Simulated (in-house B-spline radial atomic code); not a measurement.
# Rf⁸⁸⁺: excited configurations in jj coupling

How much energy does it take to promote electrons of Rf⁸⁸⁺ to other shells? Each configuration is solved by itself and compared with the reference.

Method: Dirac-Hartree-Fock, average of configuration, Fermi nucleus, basis-set limit. Code: in-house B-spline radial atomic code version 1.

## 1. The system

- element: rutherfordium (Z = 104)
- charge: +88
- electrons: 16
- configuration: 1s2 2s2 2p6 3s2 3p-2 3p+2
- Hamiltonian: Dirac-Coulomb
- nucleus: Fermi, rms radius 5.953 fm

In configurations, a minus sign after the shell means j = l − 1/2 and a plus sign j = l + 1/2; the count of electrons follows.

Input settings:

```ini
Z = 104
electrons = 16.0
configuration = 1s2 2s2 2p6 3s2 3p-2 3p+2
hamiltonian = dirac
method = hf
spin_polarised = False
nucleus = fermi
rms_radius = 5.953235317554127
mass_number = 267
atomic_mass = 267.121787
speed_of_light = 137.035999084
```

The reference is known from an earlier run: -27787.283810 hartree in all. Up to eight levels, counted from the top:

```
orbital  occupation  energy (eV)  <r> (bohr)
  1s1/2           2    -166947.2     0.01124
  2s1/2           2     -39771.3     0.04583
  2p1/2           2     -38875.4     0.03632
  2p3/2           4     -31529.8     0.04799
  3s1/2           2     -15730.9      0.1149
  3p1/2           2     -15393.1      0.1064
  3p3/2           2     -13405.4      0.1241
```

## 2. Configuration 1s2 2s2 2p6 3s1 3p-1 3p+3 7s1

The settings differ from step 1 so:

```diff
@@ -2,3 +2,3 @@
 electrons = 16.0
-configuration = 1s2 2s2 2p6 3s2 3p-2 3p+2
+configuration = 1s2 2s2 2p6 3s1 3p-1 3p+3 7s1
 hamiltonian = dirac
```

Results of the run (chosen fields of its result record, rounded):

```text
status: converged
scf [iteration, energy, orbital gradient]:
  - [1, -27166.3961652, 22.3]
  - [2, -27227.0385485, 2.49]
  - [3, -27227.103204, 1.1]
  - [4, -27227.1184747, 0.48]
  - [5, -27227.1232578, 0.0635]
  - [6, -27227.1232654, 0.00356]
  - [7, -27227.1232656, 0.00266]
  - [8, -27227.1232657, 9.6e-05]
  - [9, -27227.1232657, 5.49e-05]
  - [10, -27227.1232657, 5.9e-06]
  - [11, -27227.1232657, 2.5e-07]
energy [hartree]: {"total": -27227.1232657, "kinetic": 38697.1684973, "nuclear": -67624.9617444, "coulomb": 1944.62734805, "exact_exchange": -243.957366596}
breit [hartree]: {"gaunt": 51.10995, "retardation": -4.504795, "frequency_dependence": -1.670568}
qed [hartree]: {"self_energy": 57.15164, "uehling": -17.70535, "wichmann_kroll": 1.064385}
recoil [hartree]: 0.03645589
total_with_corrections [hartree]: -27141.6415598
orbitals [hartree, bohr; first row names the columns]:
  - ["name", "occ", "eps", "<r>"]
  - ["1s1/2", 2.0, -6147.6951, 0.011238]
  - ["2s1/2", 2.0, -1470.5715, 0.045817]
  - ["2p1/2", 2.0, -1437.8738, 0.036318]
  - ["2p3/2", 4.0, -1168.0442, 0.047918]
  - ["3s1/2", 1.0, -583.80563, 0.11511]
  - ["3p1/2", 1.0, -572.23031, 0.1059]
  - ["3p3/2", 3.0, -497.97735, 0.12358]
  - ["7s1/2", 1.0, -92.027583, 0.73058]
sum_r [bohr^k]: {"-1": 650.6523, "1": 1.70076, "2": 0.6994009}
energy_minus_base [hartree]: 560.160545
energy_minus_base_with_corrections [hartree]: 557.834623
```

It took 0.5 s on 1 thread, shared host.

energy_minus_base is the energy less that of the reference run.

## 3. Run with 1s2 2s2 2p6 3s2 3p+3 5d-1

The settings differ from step 2 so:

```diff
@@ -2,3 +2,3 @@
 electrons = 16.0
-configuration = 1s2 2s2 2p6 3s1 3p-1 3p+3 7s1
+configuration = 1s2 2s2 2p6 3s2 3p+3 5d-1
 hamiltonian = dirac
```

Result record:

```text
status: converged
scf [iteration, energy, orbital gradient]:
  - [1, -27253.9650269, 21.4]
  - [2, -27315.3429906, 0.634]
  - [3, -27315.3917858, 0.307]
  - [4, -27315.4032136, 0.148]
  - [5, -27315.4067031, 0.00484]
  - [6, -27315.4067068, 6.87e-06]
  - [7, -27315.4067068, 3.56e-08]
energy [hartree]: {"total": -27315.4067067, "kinetic": 38781.9103698, "nuclear": -67812.7476251, "coulomb": 1968.47316001, "exact_exchange": -253.042611524}
breit [hartree]: {"gaunt": 50.64919, "retardation": -4.477982, "frequency_dependence": -1.694779}
qed [hartree]: {"self_energy": 57.89294, "uehling": -17.93822, "wichmann_kroll": 1.075827}
recoil [hartree]: 0.03772685
total_with_corrections [hartree]: -27229.861992
orbitals [hartree, bohr; first row names the columns]:
  - ["name", "occ", "eps", "<r>"]
  - ["1s1/2", 2.0, -6147.6038, 0.011236]
  - ["2s1/2", 2.0, -1469.8742, 0.045774]
  - ["2p1/2", 2.0, -1436.407, 0.036321]
  - ["2p3/2", 4.0, -1167.0252, 0.04791]
  - ["3s1/2", 2.0, -582.6163, 0.11455]
  - ["3p3/2", 3.0, -497.14612, 0.12354]
  - ["5d3/2", 1.0, -167.4346, 0.36351]
sum_r [bohr^k]: {"-1": 652.4646, "1": 1.341544, "2": 0.2541299}
energy_minus_base [hartree]: 471.877104
energy_minus_base_with_corrections [hartree]: 469.61419
```

Run time: 0.29 s. Hardware: 1 thread, shared host.

## 4. Run with 1s2 2s2 2p6 3s2 3p-1 3p+2 7s1

The settings differ from step 3 so:

```diff
@@ -2,3 +2,3 @@
 electrons = 16.0
-configuration = 1s2 2s2 2p6 3s2 3p+3 5d-1
+configuration = 1s2 2s2 2p6 3s2 3p-1 3p+2 7s1
 hamiltonian = dirac
```

Result record:

```text
status: converged
scf [iteration, energy, orbital gradient]:
  - [1, -27252.1075426, 22.3]
  - [2, -27312.6598737, 0.761]
  - [3, -27312.727793, 0.366]
  - [4, -27312.7435039, 0.176]
  - [5, -27312.7482211, 0.00668]
  - [6, -27312.7482281, 4.48e-06]
  - [7, -27312.7482281, 2.7e-08]
energy [hartree]: {"total": -27312.7482281, "kinetic": 39022.4199065, "nuclear": -68042.0048501, "coulomb": 1955.63964362, "exact_exchange": -248.802928179}
breit [hartree]: {"gaunt": 51.19386, "retardation": -4.457589, "frequency_dependence": -1.551646}
qed [hartree]: {"self_energy": 58.03661, "uehling": -18.04454, "wichmann_kroll": 1.082984}
recoil [hartree]: 0.03704009
total_with_corrections [hartree]: -27226.4515091
orbitals [hartree, bohr; first row names the columns]:
  - ["name", "occ", "eps", "<r>"]
  - ["1s1/2", 2.0, -6146.7445, 0.011238]
  - ["2s1/2", 2.0, -1470.3852, 0.045788]
  - ["2p1/2", 2.0, -1437.3982, 0.036321]
  - ["2p3/2", 4.0, -1167.4064, 0.047929]
  - ["3s1/2", 2.0, -583.61112, 0.11455]
  - ["3p1/2", 1.0, -572.35179, 0.10594]
  - ["3p3/2", 2.0, -498.27702, 0.12357]
  - ["7s1/2", 1.0, -91.102154, 0.73125]
sum_r [bohr^k]: {"-1": 654.6711, "1": 1.691855, "2": 0.6968827}
energy_minus_base [hartree]: 474.535582
energy_minus_base_with_corrections [hartree]: 473.024673
```

It took 0.28 s on 1 thread, shared host.

## 5. 1s2 2s2 2p6 3s2 3p+3 6d-1

The settings differ from step 4 so:

```diff
@@ -2,3 +2,3 @@
 electrons = 16.0
-configuration = 1s2 2s2 2p6 3s2 3p-1 3p+2 7s1
+configuration = 1s2 2s2 2p6 3s2 3p+3 6d-1
 hamiltonian = dirac
```

Result record:

```text
status: converged
scf [iteration, energy, orbital gradient]:
  - [1, -27201.8700011, 21.5]
  - [2, -27263.3003756, 0.633]
  - [3, -27263.3485903, 0.306]
  - [4, -27263.3598871, 0.148]
  - [5, -27263.3633386, 0.0048]
  - [6, -27263.3633422, 6.98e-06]
  - [7, -27263.3633422, 3.57e-08]
energy [hartree]: {"total": -27263.3633422, "kinetic": 38725.6725955, "nuclear": -67688.0456855, "coulomb": 1951.88183926, "exact_exchange": -252.872091507}
breit [hartree]: {"gaunt": 50.59371, "retardation": -4.468184, "frequency_dependence": -1.695326}
qed [hartree]: {"self_energy": 57.89421, "uehling": -17.93882, "wichmann_kroll": 1.075861}
recoil [hartree]: 0.03767729
total_with_corrections [hartree]: -27177.8642185
orbitals [hartree, bohr; first row names the columns]:
  - ["name", "occ", "eps", "<r>"]
  - ["1s1/2", 2.0, -6148.809, 0.011236]
  - ["2s1/2", 2.0, -1471.021, 0.045771]
  - ["2p1/2", 2.0, -1437.5583, 0.036319]
  - ["2p3/2", 4.0, -1168.1735, 0.047907]
  - ["3s1/2", 2.0, -583.59115, 0.11453]
  - ["3p3/2", 3.0, -498.10333, 0.12351]
  - ["6d3/2", 1.0, -115.39054, 0.54324]
sum_r [bohr^k]: {"-1": 651.2656, "1": 1.52111, "2": 0.4374418}
energy_minus_base [hartree]: 523.920468
energy_minus_base_with_corrections [hartree]: 521.611964
```

Run time: 0.33 s. Hardware: 1 thread, shared host.

## 6. Configuration 1s2 2s2 2p6 3s1 3p-1 3p+3 7g-1

The settings differ from step 5 so:

```diff
@@ -2,3 +2,3 @@
 electrons = 16.0
-configuration = 1s2 2s2 2p6 3s2 3p+3 6d-1
+configuration = 1s2 2s2 2p6 3s1 3p-1 3p+3 7g-1
 hamiltonian = dirac
```

Result record:

```text
status: converged
scf [iteration, energy, orbital gradient]:
  - [1, -27156.8557378, 22.3]
  - [2, -27217.5807432, 0.764]
  - [3, -27217.6490803, 0.367]
  - [4, -27217.6648757, 0.177]
  - [5, -27217.6696134, 0.00666]
  - [6, -27217.6696206, 4.34e-06]
  - [7, -27217.6696206, 3.24e-08]
energy [hartree]: {"total": -27217.6696206, "kinetic": 38669.316662, "nuclear": -67587.5036482, "coulomb": 1944.30336282, "exact_exchange": -243.785997315}
breit [hartree]: {"gaunt": 51.05193, "retardation": -4.496048, "frequency_dependence": -1.671634}
qed [hartree]: {"self_energy": 57.08504, "uehling": -17.68386, "wichmann_kroll": 1.063203}
recoil [hartree]: 0.03644617
total_with_corrections [hartree]: -27132.2845415
orbitals [hartree, bohr; first row names the columns]:
  - ["name", "occ", "eps", "<r>"]
  - ["1s1/2", 2.0, -6147.8452, 0.011238]
  - ["2s1/2", 2.0, -1470.588, 0.045815]
  - ["2p1/2", 2.0, -1437.9306, 0.036316]
  - ["2p3/2", 4.0, -1168.0681, 0.047916]
  - ["3s1/2", 1.0, -584.63516, 0.11448]
  - ["3p1/2", 1.0, -572.16929, 0.1059]
  - ["3p3/2", 3.0, -497.89824, 0.12358]
  - ["7g7/2", 1.0, -81.653061, 0.70342]
sum_r [bohr^k]: {"-1": 650.2915, "1": 1.672921, "2": 0.6619483}
energy_minus_base [hartree]: 569.61419
energy_minus_base_with_corrections [hartree]: 567.191641
```

It took 0.48 s on 1 thread, shared host.

## 7. Run with 1s2 2s2 2p6 3s2 3p+4

The settings differ from step 6 so:

```diff
@@ -2,3 +2,3 @@
 electrons = 16.0
-configuration = 1s2 2s2 2p6 3s1 3p-1 3p+3 7g-1
+configuration = 1s2 2s2 2p6 3s2 3p+4
 hamiltonian = dirac
```

Result record:

```text
status: converged
scf [iteration, energy, orbital gradient]:
  - [1, -27580.9324225, 20.5]
  - [2, -27641.3442442, 0.521]
  - [3, -27641.3864078, 0.252]
  - [4, -27641.3963205, 0.122]
  - [5, -27641.3993653, 0.00377]
  - [6, -27641.3993681, 5.11e-06]
  - [7, -27641.3993681, 3.46e-08]
energy [hartree]: {"total": -27641.3993681, "kinetic": 39134.8942077, "nuclear": -68568.6207349, "coulomb": 2056.4873413, "exact_exchange": -264.160182217}
breit [hartree]: {"gaunt": 51.46561, "retardation": -4.62776, "frequency_dependence": -1.797646}
qed [hartree]: {"self_energy": 58.03863, "uehling": -17.93297, "wichmann_kroll": 1.075718}
recoil [hartree]: 0.03789577
total_with_corrections [hartree]: -27555.1398896
orbitals [hartree, bohr; first row names the columns]:
  - ["name", "occ", "eps", "<r>"]
  - ["1s1/2", 2.0, -6140.5967, 0.011237]
  - ["2s1/2", 2.0, -1464.2311, 0.045797]
  - ["2p1/2", 2.0, -1430.2958, 0.036346]
  - ["2p3/2", 4.0, -1161.6142, 0.047908]
  - ["3s1/2", 2.0, -579.2682, 0.11479]
  - ["3p3/2", 4.0, -493.45797, 0.12393]
sum_r [bohr^k]: {"-1": 659.7324, "1": 1.103712, "2": 0.1218917}
energy_minus_base [hartree]: 145.884442
energy_minus_base_with_corrections [hartree]: 144.336293
```

Run time: 0.26 s. Hardware: 1 thread, shared host.

## 8. Run with 1s2 2s2 2p6 3s2 3p-1 3p+3

The settings differ from step 7 so:

```diff
@@ -2,3 +2,3 @@
 electrons = 16.0
-configuration = 1s2 2s2 2p6 3s2 3p+4
+configuration = 1s2 2s2 2p6 3s2 3p-1 3p+3
 hamiltonian = dirac
```

Result record:

```text
status: converged
scf [iteration, energy, orbital gradient]:
  - [1, -27655.0321755, 22.1]
  - [2, -27714.5800703, 0.758]
  - [3, -27714.6441032, 0.365]
  - [4, -27714.6589315, 0.176]
  - [5, -27714.663391, 0.00642]
  - [6, -27714.6633975, 4.64e-06]
  - [7, -27714.6633975, 2.68e-08]
energy [hartree]: {"total": -27714.6633975, "kinetic": 39441.0310561, "nuclear": -68965.9836255, "coulomb": 2068.06061531, "exact_exchange": -257.771443351}
breit [hartree]: {"gaunt": 52.04678, "retardation": -4.620949, "frequency_dependence": -1.655326}
qed [hartree]: {"self_energy": 58.11428, "uehling": -18.016, "wichmann_kroll": 1.081584}
recoil [hartree]: 0.0372539
total_with_corrections [hartree]: -27627.6757789
orbitals [hartree, bohr; first row names the columns]:
  - ["name", "occ", "eps", "<r>"]
  - ["1s1/2", 2.0, -6137.8916, 0.011239]
  - ["2s1/2", 2.0, -1462.8963, 0.045816]
  - ["2p1/2", 2.0, -1429.4668, 0.036348]
  - ["2p3/2", 4.0, -1160.1533, 0.047966]
  - ["3s1/2", 2.0, -578.68305, 0.11484]
  - ["3p1/2", 1.0, -566.73999, 0.10624]
  - ["3p3/2", 3.0, -493.04843, 0.12398]
sum_r [bohr^k]: {"-1": 663.5547, "1": 1.086539, "2": 0.1174492}
energy_minus_base [hartree]: 72.6204129
energy_minus_base_with_corrections [hartree]: 71.8004036
```

Run time: 0.32 s. Hardware: 1 thread, shared host.

## 9. Energies above the reference

| net move | configuration | energy above the reference (eV) | with Breit, QED, recoil (eV) | largest <r> (bohr) |
| --- | --- | --- | --- | --- |
| 3p1/2 → 3p3/2 | 1s2 2s2 2p6 3s2 3p-1 3p+3 | 1976.10 | 1953.79 | 0.124 |
| 2×3p1/2 → 2×3p3/2 | 1s2 2s2 2p6 3s2 3p+4 | 3969.72 | 3927.59 | 0.124 |
| 2×3p1/2 → 3p3/2, 5d3/2 | 1s2 2s2 2p6 3s2 3p+3 5d-1 | 12840.4 | 12778.9 | 0.364 |
| 3p1/2 → 7s | 1s2 2s2 2p6 3s2 3p-1 3p+2 7s1 | 12912.8 | 12871.7 | 0.731 |
| 2×3p1/2 → 3p3/2, 6d3/2 | 1s2 2s2 2p6 3s2 3p+3 6d-1 | 14256.6 | 14193.8 | 0.543 |
| 3p1/2, 3s → 3p3/2, 7s | 1s2 2s2 2p6 3s1 3p-1 3p+3 7s1 | 15242.7 | 15179.5 | 0.731 |
| 3p1/2, 3s → 3p3/2, 7g7/2 | 1s2 2s2 2p6 3s1 3p-1 3p+3 7g-1 | 15500.0 | 15434.1 | 0.703 |

At the bottom stands 3p1/2 → 3p3/2 (1976.10 eV), at the top 3p1/2, 3s → 3p3/2, 7g7/2 (15500.0 eV). Koopmans' estimate of the ionisation threshold is 13405.4 eV; 3 configurations exceed it by over 2 % and could autoionise. Two partly filled shells share a symmetry and can mix in the average, which may lower the energy, for: 3p1/2, 3s → 3p3/2, 7s. These are averages over configurations, without correlation, not spectroscopic levels.
